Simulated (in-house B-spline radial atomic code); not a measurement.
# Cn¹⁰⁹⁺: ionisation energy by several methods

How far do functionals differ on the ionisation energy of Cn¹⁰⁹⁺? Each run solves Cn¹⁰⁹⁺ and then the next ion (1s2).

The numbers are computed with in-house B-spline radial atomic code version 1 (non-relativistic, several functionals, spin-polarised, exact exchange averaged over the configuration; spherical all-electron atom at the radial basis limit), except any that are marked as measured or tabulated.

**1. The atom as given**

| Item | Value |
| --- | --- |
| element | copernicium (Z = 112) |
| charge | +109 |
| electrons | 3 |
| configuration | [He] 2s1 |
| nucleus | point |

Outer shells as boxes (Hund's rule):

[He] 2s1
```
[He] core
2s [↑ ]
```

Where spins are not typed, each open shell is filled with up spins first.

The configuration is taken from the isoelectronic series, and need not be the lowest at this charge.

**2. ωB97X**

Input settings:

```ini
Z = 112
electrons = 3.0
configuration = [He] 2s1
hamiltonian = nr
method = wb97x
spin_polarised = True
exact_exchange = averaged over the configuration
```

Run with:

```
python run_scf.py task.json out
```

The settings of every run stand in task.json; they run in order.

From the run's result record (rounded, not every field):

```text
status: converged
scf [iteration, energy, orbital gradient]:
  - [1, -13998.0102753, 8.61]
  - [2, -14000.3041219, 0.0486]
  - [3, -14000.3041447, 0.0242]
  - [4, -14000.3041504, 0.012]
  - [5, -14000.3041523, 8.35e-05]
  - [6, -14000.3041523, 1.47e-06]
  - [7, -14000.3041523, 3.38e-09]
energy [hartree]: {"total": -14000.3041523, "kinetic": 14000.3759288, "nuclear": -28112.0306474, "coulomb": 194.365896308, "exact_exchange": -13.1244668999, "xc": -69.8908630394}
orbitals [hartree, bohr; first row names the columns]:
  - ["name", "occ", "eps", "<r>", "<r^2>", "<1/r>", "r_max", "density_at_nucleus"]
  - ["1s up", 1.0, -6158.4849, 0.013442, 0.00024106, 111.68, 0.0089485, 444650.0]
  - ["1s down", 1.0, -6157.8171, 0.013441, 0.00024099, 111.67, 0.00895, 444550.0]
  - ["2s up", 1.0, -1518.8931, 0.054148, 0.00342, 27.649, 0.047209, 54438.0]
sum_r [bohr^k]: {"-1": 251.0003, "1": 0.08103043, "2": 0.003902102}
density_at_nucleus [bohr^-3]: 943631.1
spin_density_at_nucleus [bohr^-3]: 54538.01
mass_velocity [hartree]: -11191.29
darwin [hartree]: 8840.377
ionisation_energy [hartree]: 1523.14624
```

Run time: 0.1 s. Hardware: 1 thread, shared host.

The run also solves the next ion with the same method; the record keeps the difference, ionisation_energy.

**3. B97-1**

Settings: those of step 2 with these lines changed.

```diff
@@ -4,3 +4,3 @@
 hamiltonian = nr
-method = wb97x
+method = b97_1
 spin_polarised = True
```

From the record:

```text
status: converged
scf [iteration, energy, orbital gradient]:
  - [1, -13995.2581019, 8.59]
  - [2, -13997.5162594, 0.035]
  - [3, -13997.5162782, 0.0175]
  - [4, -13997.5162829, 0.0087]
  - [5, -13997.5162844, 2.95e-05]
  - [6, -13997.5162844, 3.75e-08]
energy [hartree]: {"total": -13997.5162844, "kinetic": 13997.3945648, "nuclear": -28109.0343125, "coulomb": 194.336300789, "exact_exchange": -16.9042634859, "xc": -63.3085740083}
orbitals [hartree, bohr; first row names the columns]:
  - ["name", "occ", "eps", "<r>"]
  - ["1s up", 1.0, -6159.5289, 0.013443]
  - ["1s down", 1.0, -6158.2653, 0.013444]
  - ["2s up", 1.0, -1518.8518, 0.054165]
sum_r [bohr^k]: {"-1": 250.9735, "1": 0.08105244, "2": 0.003905061}
ionisation_energy [hartree]: 1523.84621
```

Wall time 0.28 s (1 thread, shared host).

**4. BHandHLYP**

Settings: those of step 3 with these lines changed.

```diff
@@ -4,3 +4,3 @@
 hamiltonian = nr
-method = b97_1
+method = bhandhlyp
 spin_polarised = True
```

From the record:

```text
status: converged
scf [iteration, energy, orbital gradient]:
  - [1, -13995.4704246, 8.56]
  - [2, -13997.7302214, 0.0168]
  - [3, -13997.7302259, 0.00837]
  - [4, -13997.7302271, 0.00418]
  - [5, -13997.7302274, 7.85e-06]
  - [6, -13997.7302274, 5.77e-08]
energy [hartree]: {"total": -13997.7302274, "kinetic": 13997.6344694, "nuclear": -28109.2777095, "coulomb": 194.341563551, "exact_exchange": -40.2494233602, "xc": -40.1791275186}
orbitals [hartree, bohr; first row names the columns]:
  - ["name", "occ", "eps", "<r>"]
  - ["1s up", 1.0, -6167.7799, 0.013441]
  - ["1s down", 1.0, -6166.023, 0.013443]
  - ["2s up", 1.0, -1520.6834, 0.054166]
sum_r [bohr^k]: {"-1": 250.9757, "1": 0.08105036, "2": 0.003904855}
ionisation_energy [hartree]: 1523.87058
```

It took 0.08 s on 1 thread, shared host.

**5. Results**

| method | rung | total energy (hartree) | ΔSCF (eV) | −ε highest (eV) |
| --- | --- | --- | --- | --- |
| B97-1 | global hybrid | -13997.5163 | 41466.0 | 41330.1 (2s up) |
| BHandHLYP | global hybrid | -13997.7302 | 41466.6 | 41379.9 (2s up) |
| ωB97X | range-separated hybrid | -14000.3042 | 41446.9 | 41331.2 (2s up) |

**Reading.** For the ionisation energy the methods span 19.7 eV, from ωB97X (41446.9 eV) to BHandHLYP (41466.6 eV), which is 0.048 % of the mean. No tabulated value is at hand. Relativistic terms that a run leaves out are large in so heavy an atom.

What each method cost (CPU seconds, one thread, shared host; runs marked * also made radial tables):

| method | CPU time |
| --- | --- |
| BHandHLYP | 0.08 s |
| ωB97X | 0.1 s |
| B97-1 | 0.28 s |
